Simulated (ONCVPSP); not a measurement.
# An ONCV potential for As, from input to tests

Aim: build the potential from the settings below, then test how well it stands in for the atom: other configurations, scattering, ghost states and the plane-wave cutoff that it needs.

Program: ONCVPSP 4.0.1.1 (patched build). Reference atom: LDA (Perdew-Wang 92), scalar-relativistic, spherical and spin-unpolarised. All values are calculated.

### Step 1. Settings

Typed settings, in words:

- element: arsenic (As, Z = 33)
- type: optimised norm-conserving Vanderbilt (ONCV)
- frozen core: [Ar]
- valence charge: 15
- reference configuration: 3d10 4s2 4p3
- partial waves: 4s: rc 1.55 bohr, ncon 4, nbas 8, qcut 3.7 1/bohr, 1 projector; 4p: rc 2.05 bohr, ncon 3, nbas 7, qcut 3.5 1/bohr, 2 projectors, debl 2.4 Ha; 3d: rc 1.20 bohr, ncon 4, nbas 8, qcut 13.5 1/bohr, 3 projectors, debl 1.6 Ha
- local potential: polynomial inside 0.95 bohr (lpopt 5, dvloc0 6 Ha)
- core correction: Teter function, fcfact 3.75, rcfact 1.8

An earlier all-electron run gives the scale for the radii.

All-electron outer shells of the reference configuration (LDA (PZ), scalar-relativistic, ld1.x):

```tsv
shell	level (eV)	outermost node (bohr)	outermost maximum (bohr)
3s	-189.50	0.25	0.52
3p	-133.41	0.22	0.52
3d	-40.89	–	0.47
4s	-14.70	0.73	1.61
4p	-5.35	0.78	1.97
```

### Step 2. Generation

The input, As.dat:

```
# ATOM AND REFERENCE CONFIGURATION
# atsym  z   nc   nv     iexc    psfile
  As 33.00    5    3  -001012      upf
#
#   n    l    f
    1    0    2.00
    2    0    2.00
    2    1    6.00
    3    0    2.00
    3    1    6.00
    3    2   10.00
    4    0    2.00
    4    1    3.00
#
# PSEUDOPOTENTIAL AND OPTIMIZATION
# lmax
    2
#
#   l,   rc,      ep,       ncon, nbas, qcut
    0    1.55    0.00    4    8    3.70
    1    2.05    0.00    3    7    3.50
    2    1.20    0.00    4    8   13.50
#
# LOCAL POTENTIAL
# lloc, lpopt,  rc(5),   dvloc0
    4    5    0.95    6.00
#
# VANDERBILT-KLEINMAN-BYLANDER PROJECTORs
# l, nproj, debl
    0    1    3.10
    1    2    2.40
    2    3    1.60
#
# MODEL CORE CHARGE
# icmod, fcfact, rcfact
    3    3.75    1.80
#
# LOG DERIVATIVE ANALYSIS
# epsh1, epsh2, depsh
   -3.00    5.00    0.02
#
# OUTPUT GRID
# rlmax, drl
    6.00    0.01
#
# TEST CONFIGURATIONS
# ncnf
    4
# nvcnf
#   n    l    f
    3
    3    2   10.00
    4    0    2.00
    4    1    2.00
#
    3
    3    2   10.00
    4    0    2.00
    4    1    1.00
#
    3
    3    2   10.00
    4    0    2.00
    4    1    0.00
#
    3
    3    2   10.00
    4    0    1.00
    4    1    4.00
#
```

Command:

```bash
oncvpsp.x < As.dat > As.out
```

What the program wrote to As.out (without the consistency checks and plot data):

```text
ONCVPSP  (Optimized Norm-Conservinng Vanderbilt PSeudopotential)
scalar-relativistic version 4.0.1.1, modified

#   n    l    f        energy (Ha)
    1    0    2.00    -4.2992226E+02
    2    0    2.00    -5.4548410E+01
    2    1    6.00    -4.7883406E+01
    3    0    2.00    -6.9640222E+00
    3    1    6.00    -4.9029637E+00
    3    2   10.00    -1.5029494E+00
    4    0    2.00    -5.4020248E-01
    4    1    3.00    -1.9630392E-01

Reference configufation results
  iterations    23
  all-electron total energy (Ha)   -2.25775346D+03

Begin loop to  construct optimized pseudo wave functions
and semi-local pseudopoentials for all angular momenta

Calculating optimized projector #   1

 for l=   0

    Fraction of norm inside rc  0.326917
    Optimizing pswf for qcut=   3.69 a_B^-1,  ecut=   6.80 Ha
    Residual kinetic energy error=  8.43D-03 Ha

    Energy error per electron        Cutoff
         Ha          eV             Ha
         0.01000     0.27211        6.61
         0.00100     0.02721       29.70
         0.00010     0.00272       65.98
         0.00001     0.00027       76.14

   Wellstate for l =  1  n =  6
     eigenvalue =   2.2037
     asymptotic potential =   2.7037
     half-point radius =  3.9197

Calculating optimized projector #   1

 for l=   1

    Fraction of norm inside rc  0.373174
    Optimizing pswf for qcut=   3.50 a_B^-1,  ecut=   6.11 Ha
    Residual kinetic energy error=  2.89D-04 Ha

    Energy error per electron        Cutoff
         Ha          eV             Ha
         0.01000     0.27211        2.32
         0.00100     0.02721        3.64
         0.00010     0.00272       19.71
         0.00001     0.00027       46.60

Calculating optimized projector #   2

 for l=   1

    Fraction of norm inside rc  0.130374
    Optimizing pswf for qcut=   3.50 a_B^-1,  ecut=   6.11 Ha
    Residual kinetic energy error=  7.13D-03 Ha

    Energy error per electron        Cutoff
         Ha          eV             Ha
         0.01000     0.27211        5.07
         0.00100     0.02721        9.87
         0.00010     0.00272       43.01
         0.00001     0.00027       54.15

   Wellstate for l =  2  n =  4
     eigenvalue =   0.0971
     asymptotic potential =   0.5971
     half-point radius = 13.6536

   Wellstate for l =  2  n =  5
     eigenvalue =   1.6971
     asymptotic potential =   2.1971
     half-point radius =  3.5279

Calculating optimized projector #   1

 for l=   2

    Fraction of norm inside rc  0.918665
    Optimizing pswf for qcut=  13.51 a_B^-1,  ecut=  91.27 Ha
    Residual kinetic energy error=  4.85D-06 Ha

    Energy error per electron        Cutoff
         Ha          eV             Ha
         0.01000     0.27211       64.74
         0.00100     0.02721       74.51
         0.00010     0.00272       82.14
         0.00001     0.00027       89.17

Calculating optimized projector #   2

 for l=   2

    Fraction of norm inside rc  0.004294
    Optimizing pswf for qcut=  13.51 a_B^-1,  ecut=  91.27 Ha
    Residual kinetic energy error=  2.32D-07 Ha

    Energy error per electron        Cutoff
         Ha          eV             Ha
         0.01000     0.27211       36.13
         0.00100     0.02721       54.56
         0.00010     0.00272       68.27
         0.00001     0.00027       78.40

Calculating optimized projector #   3

 for l=   2

    Fraction of norm inside rc  0.055957
    Optimizing pswf for qcut=  13.51 a_B^-1,  ecut=  91.27 Ha
    Residual kinetic energy error=  1.06D-05 Ha

    Energy error per electron        Cutoff
         Ha          eV             Ha
         0.01000     0.27211       59.65
         0.00100     0.02721       73.07
         0.00010     0.00272       83.30
         0.00001     0.00027       91.53

Construct Vanderbilt / Kleinmman-Bylander projectors

B matrix Hermiticity error, ll=   1
   1   2   -1.2233E-04

  Orthonormal projector coefficients  4.8633E+00  8.0890E-01

B matrix Hermiticity error, ll=   2
   1   2    6.3485E-05
   1   3   -4.0358E-04
   2   3    1.8902E-05

  Orthonormal projector coefficients -2.3519E+01 -1.2113E+01 -2.5560E+00

Model core correction analysis
  based on d2Exc/dn_idn_j

d2excae - all-electron derivatives

   -3.499630D-02   -6.310836D-03   -3.287027D-03
   -6.310544D-03   -2.838289D-02   -2.270933D-02
   -3.286957D-03   -2.270945D-02   -2.328974D-02

d2excps - pseudofunction derivatives with no core correction

   -5.534043D-02   -7.386083D-03   -3.836915D-03
   -7.385807D-03   -2.965845D-02   -2.321450D-02
   -3.836894D-03   -2.321477D-02   -2.339722D-02

rms 2nd derivative error    6.822754E-03

rmatch, rhocmatch    0.4963   64.5307

Teter function model core charge with specified parameters

d2excps - pseudofunction derivatives with core correction

   -3.347062D-02   -6.326004D-03   -3.318879D-03
   -6.325647D-03   -2.940447D-02   -2.308820D-02
   -3.318812D-03   -2.308847D-02   -2.333397D-02

rms 2nd derivative error    6.379639E-04

Pseudoatom total energy -107.618398

Diagnostic tests using Vanderbilt-Kleinman-Bylander pseudopotentials
  1 or more projectors used as specified by nproj input data

   l    rcore       rmatch      e in        delta e   norm test  slope test

   0   1.5558255   1.6030637  -0.5402025  -0.0000033   0.9999998   0.9989391

   1   2.0609429   2.1235176  -0.1963039   0.0000305   1.0000637   1.0009141
   1   2.0609429   2.1235176   2.2036961   0.0000589   1.0001656   1.0001656

   2   1.2029503   1.2394745  -1.5029494  -0.0000090   1.0002354   1.0002593
   2   1.2029503   1.2394745   0.0970506   0.0000135   1.0003759   1.0003759
   2   1.2029503   1.2394745   1.6970506   0.0000676   1.0003478   1.0003478

 Testing for bound ghosts
   n   l    E NL Schr. Eq   E Basis Diag.   E Cutoff

   1   0       -0.540206       -0.532684     77.02

   2   1       -0.196273       -0.190354     52.03

   3   2       -1.502958       -1.502804    307.03

 Testing for highly-localized positive-energy ghosts
       l    <radius>/rc     E Basis Diag.   E Cutoff

       0        0.297718       -0.405723     77.02  WARNING - GHOST(+)

Test configuration 0

   n   l     f        eae           eps        diff
   1   0  2.0000 -429.92225657
   2   0  2.0000  -54.54841014
   2   1  6.0000  -47.88340604
   3   0  2.0000   -6.96402218
   3   1  6.0000   -4.90296367
   3   2 10.0000   -1.50294942   -1.50295842   -8.99D-06
   4   0  2.0000   -0.54020248   -0.54020582   -3.34D-06
   4   1  3.0000   -0.19630392   -0.19627338    3.05D-05

    Total energies and differences
      AE_ref= -2.25775346D+03  AE_tst= -2.25775346D+03  dif=  0.00D+00
      PS_ref= -1.07618398D+02  PS_tst= -1.07618398D+02  dif= -3.96D-11
      PSP excitation error=  3.96D-11

Test configuration 1

   n   l     f        eae           eps        diff
   1   0  2.0000 -430.28677626
   2   0  2.0000  -54.90982034
   2   1  6.0000  -48.24524438
   3   0  2.0000   -7.32444991
   3   1  6.0000   -5.26332498
   3   2 10.0000   -1.86246290   -1.85332632    9.14D-03
   4   0  2.0000   -0.86744625   -0.86609685    1.35D-03
   4   1  2.0000   -0.49755423   -0.49672468    8.30D-04

    Total energies and differences
      AE_ref= -2.25775346D+03  AE_tst= -2.25741097D+03  dif=  3.42D-01
      PS_ref= -1.07618398D+02  PS_tst= -1.07276176D+02  dif=  3.42D-01
      PSP excitation error=  2.67D-04

Test configuration 2

   n   l     f        eae           eps        diff
   1   0  2.0000 -430.72294408
   2   0  2.0000  -55.33952573
   2   1  6.0000  -48.67580423
   3   0  2.0000   -7.75176822
   3   1  6.0000   -5.69045380
   3   2 10.0000   -2.28783193   -2.25503798    3.28D-02
   4   0  2.0000   -1.24119724   -1.23574465    5.45D-03
   4   1  1.0000   -0.84349485   -0.83945886    4.04D-03

    Total energies and differences
      AE_ref= -2.25775346D+03  AE_tst= -2.25674370D+03  dif=  1.01D+00
      PS_ref= -1.07618398D+02  PS_tst= -1.06610941D+02  dif=  1.01D+00
      PSP excitation error=  2.30D-03

Test configuration 3

psatom: WARNING lschvkbb convergence error n,l,iter=   1   0  25
ea(ii),et,emin,emax -1.651466E+00 -1.816613E+00 -1.816613E+00 -1.816613E+00
run_config: WARNING for fully non-local PS atom, stg. 2
 WARNING no output for configuration 4

Test configuration 4

   n   l     f        eae           eps        diff
   1   0  2.0000 -429.98451671
   2   0  2.0000  -54.60893184
   2   1  6.0000  -47.94373222
   3   0  2.0000   -7.02566309
   3   1  6.0000   -4.96431974
   3   2 10.0000   -1.56286688   -1.55758824    5.28D-03
   4   0  1.0000   -0.57270691   -0.57179979    9.07D-04
   4   1  4.0000   -0.21954877   -0.21922244    3.26D-04

    Total energies and differences
      AE_ref= -2.25775346D+03  AE_tst= -2.25740488D+03  dif=  3.49D-01
      PS_ref= -1.07618398D+02  PS_tst= -1.07270108D+02  dif=  3.48D-01
      PSP excitation error=  2.93D-04
```

Wall time 5.8 s (1 thread of Neoverse-N1, shared host).

Partial waves on a coarse radial grid (AE all-electron, PS pseudo):

```csv
r (bohr),4p AE,4p PS,4s AE,4s PS
0.103,0.1726,0.0050,0.1914,0.0237
0.205,0.0251,0.0193,0.1135,0.0476
0.308,-0.1815,0.0427,-0.2044,0.0757
0.410,-0.2784,0.0737,-0.3698,0.1128
0.513,-0.2666,0.1119,-0.3507,0.1626
0.615,-0.1864,0.1556,-0.2162,0.2223
0.718,-0.0722,0.2046,-0.0305,0.2887
0.820,0.0505,0.2568,0.1598,0.3587
0.923,0.1703,0.3114,0.3349,0.4354
1.025,0.2781,0.3655,0.4810,0.5184
1.128,0.3726,0.4183,0.5976,0.6046
1.230,0.4513,0.4673,0.6837,0.6823
1.332,0.5156,0.5123,0.7434,0.7422
1.435,0.5669,0.5532,0.7805,0.7804
1.538,0.6060,0.5893,0.7985,0.7985
1.640,0.6339,0.6197,0.8008,0.8008
1.743,0.6529,0.6439,0.7909,0.7909
1.845,0.6638,0.6599,0.7718,0.7718
1.948,0.6680,0.6672,0.7454,0.7454
2.050,0.6666,0.6666,0.7143,0.7143
2.153,0.6606,0.6605,0.6795,0.6795
2.255,0.6508,0.6508,0.6429,0.6429
2.358,0.6379,0.6379,0.6050,0.6050
2.460,0.6228,0.6228,0.5672,0.5672
2.562,0.6058,0.6057,0.5299,0.5299
2.665,0.5872,0.5871,0.4931,0.4931
```

Densities times 4π (e/bohr³); a dash where the program caps the true core:

```csv
r (bohr),pseudo valence,true core,model core
0.103,1.105,–,232
0.308,37.1,148.7,165.5
0.513,63.24,60.43,82.25
0.718,29.44,20.29,26.87
0.923,8.864,5.229,5.06
1.128,3.655,1.237,0.3748
1.332,2.063,0.2876,0.0001004
1.538,1.359,0.06576,0.004405
1.743,0.9694,0.01523,9.245e-05
1.948,0.7038,0.003563,0.0002309
2.153,0.5054,0.0008414,2.666e-05
2.358,0.361,0.0002007,2.017e-05
2.562,0.2574,4.867e-05,7.642e-06
```

### Step 3. The configuration tests of the same run

1 test gave no usable energy difference (3d10 4s2 4p0).

The tests as a table, with energies relative to 3d10 4s2 4p3.

```csv
valence configuration,charge,ΔE all-electron (eV),error AE − PS (meV)
3d10 4s2 4p2,+1,9.320,+7.3
3d10 4s2 4p1,+2,27.477,+63
3d10 4s1 4p4,0,9.485,+8.0
```

### Step 4. Logarithmic derivatives

Taken from the files of the generation run. The phase is arctan(r·R′/R) of the radial function R, unwrapped, with energies in Ha. A pole is an energy at which the radial function vanishes at the test radius. The pseudo phase is shifted by a multiple of π to meet the all-electron one at the reference energy. Levels narrower than the energy grid can be missing from the poles. The last column is the largest difference on the grid between −0.5 and +0.5 Ha.

```tsv
channel	radius (bohr)	reference (Ha)	poles AE	poles PS	window around the reference with phases within 0.05 rad (Ha)	largest difference near zero (rad)
s	1.57	-0.54	2.82	-0.42, 3.01	-1.4 to -0.4	3.121
p	2.09	-0.20	1.22	1.22	below 3.3	0.000
d	1.22	-1.50	-0.94	-0.94	the whole range	0.000
```

Phases (rad) along the scan:

```csv
E (Ha),s AE,s PS,p AE,p PS
-2.98,1.075,1.049,1.295,1.294
-2.54,0.974,0.942,1.257,1.256
-2.10,0.813,0.772,1.200,1.199
-1.66,0.536,0.486,1.107,1.106
-1.22,0.069,0.026,0.921,0.920
-0.78,-0.495,-0.506,0.436,0.435
-0.34,-0.903,-4.019,-0.598,-0.598
0.10,-1.139,-4.260,-1.185,-1.185
0.54,-1.280,-4.401,-1.407,-1.407
0.98,-1.373,-4.495,-1.524,-1.524
1.42,-1.439,-4.562,-1.606,-1.607
1.86,-1.489,-4.614,-1.681,-1.681
2.30,-1.530,-4.655,-1.770,-1.770
2.74,-1.565,-4.692,-1.910,-1.912
3.18,-1.597,-4.725,-2.237,-2.260
3.62,-1.628,-4.758,-3.255,-3.411
4.06,-1.659,-4.791,-4.126,-4.231
4.50,-1.693,-4.829,-4.395,-4.474
4.94,-1.732,-4.874,-4.510,-4.592
```

### Step 5. Convergence and ghost test

From the same output: the cutoffs (Ha) at which the residual kinetic energy of the hardest occupied pseudo-wave falls to 1 and 0.1 mHa per electron are 75 Ha and 82 Ha.

The program's own ghost test: no bound ghost flagged; GHOST(+) flagged for s at -11.0 eV.

Cutoff (Ha) at which the first wave of each channel reaches a given error (Ha per electron):

```
  error     s     p     d
1.0e-02   6.6   2.3  64.7
3.2e-03  11.1   2.9  70.1
1.0e-03  29.7   3.6  74.5
3.2e-04  57.1   5.2  78.6
1.0e-04  66.0  19.7  82.1
3.2e-05  71.6  36.0  85.9
1.0e-05  76.1  46.6  89.2
```

### Step 6. Outcome

```
                                                quantity                                                                     value
  cutoffs for 1 and 0.1 mHa per electron, occupied waves                                                           75 Ha and 82 Ha
                                            bound ghosts  none below the valence levels; a pole at negative energy in s is suspect
                                          GHOST(+) flags                                                               s at -11 eV
                            largest test error (AE − PS)                               +63 meV, for 3d10 4s2 4p1 (1 test unsolved)
largest phase difference near zero energy, channels read                                                                 3.121 rad
 rms error of d²Exc/dn², without and with the model core                                                         6.82 and 0.64 mHa
```

In words: The worst unpolarised test, 3d10 4s2 4p1, is off by 63 meV on 27.5 eV; by total energies transferability rates as fair where solved. Of the tests 1 gave no usable energy difference, which is a warning in itself. The potential is very hard: the looser tolerance needs 75 Ha. At the looser tolerance the 3d wave is the slowest; 4s needs 30 Ha. The ghost test, which looks below the valence levels, finds nothing, but the pseudo curve has an extra pole at negative energy (s at -0.42 Ha): a spurious bound state among the atom's levels is likely, and the file can't be cleared. Near zero energy the largest phase difference among the channels read is 3.12 rad, in the s channel. A step near π is an extra or missing state, not a misfit of shape. The pseudo curves have a pole with no partner nearby in the atom's: s at -0.42 Ha. The program also flags highly localised states, GHOST(+) (s). These are tests on the free atom; a crystal test is still owed.
